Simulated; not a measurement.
# BGeH (singlet): inputs that go wrong at distance B2–H3 = 3.985 Å

2 inputs are run for BGeH (singlet) as typed; the log has to tell whether the result can be used and what must change.

The runs use an electronic-structure code, Gaussian basis; the settings change from run to run.

28 further runs of the same task are left out: 2 for a mislabelled method, 1 for a known fault of the program, 22 that didn't finish, 3 set aside as unsound or not needed.

### Step 1. The system

The geometry derives from a PBE0/def2-TZVP stationary point (not a proven minimum). One bond is set to the value named and the two fragments are kept rigid. No spin-orbit coupling is included. The filled d shell of Ge may be among the frozen orbitals whatever the setting's name suggests; the logs give the count.

3 atoms, charge 0, spin multiplicity 1.

Atoms are counted from 1 here; the program's logs count them from 0.

Bond lengths: Ge1–B2 1.963 Å.

### Step 2. Input 1

in.yaml

```yaml
crystal:
  periodic: [false, false, false]
  atoms:
    - {symbol: Ge, position_ang: [0.000000, 0.000000, -2.636873]}
    - {symbol: B, position_ang: [0.000000, 0.000000, -0.674063]}
    - {symbol: H, position_ang: [0.000000, 0.000000, 3.310937]}
basis:
  gaussian: {orbitals: STO-3G, point_charges: [{charge: -1.00, position_ang: [3.432, -0.432, -0.549]}]}
correlation: {active_space: {window: {electrons: 2, orbitals: 2}, states: [{multiplicity: 1, weights: [1, 1]}], root: 2}}
scf: {lower_state_search: off}
```

On the command line:

```sh
> dft run in.yaml --threads 1 --pin off --events-out ev --progress --plain --max-ram 2393MiB
```

Standard output:

```text
Error: the active space averages no state 2, counted from zero
```

Wall time 0.03 s (1 thread of Arm Neoverse V2, shared host).

What is wrong: The run was refused. The root asked for lies beyond the states averaged. Fix: average more states or name a lower root.

### Step 3. Input 2

in.yaml

```yaml
crystal:
  periodic: [false, false, false]
  atoms:
    - {symbol: Ge, position_ang: [0.000000, 0.000000, -2.636873]}
    - {symbol: B, position_ang: [0.000000, 0.000000, -0.674063]}
    - {symbol: H, position_ang: [0.000000, 0.000000, 3.310937]}
basis:
  gaussian: {orbitals: cc-pVDZ}
hamiltonian: {xc: pbe0}
correlation: {active_space: {window: {electrons: 2, orbitals: 2}}}
```

The command is unchanged.

Standard output:

```text
Error: invalid value for `correlation.active_space`: it starts from restricted Hartree–Fock orbitals; set hamiltonian.xc: hf without magnetization.spin_polarized
```

Wall time 0.03 s (1 thread of Arm Neoverse V2, shared host).

Diagnosis: The run was refused. An active space is asked on a functional's orbitals. Cure: start from Hartree-Fock.

### Step 4. How the runs ended

| input | level | ended | cause | time |
| --- | --- | --- | --- | --- |
| 1 | CASSCF(2,2)/STO-3G | refused | the root asked for lies beyond the states averaged | 0.03 s |
| 2 | CASSCF(2,2)/cc-pVDZ | refused | an active space is asked on a functional's orbitals | 0.03 s |

2 refused.
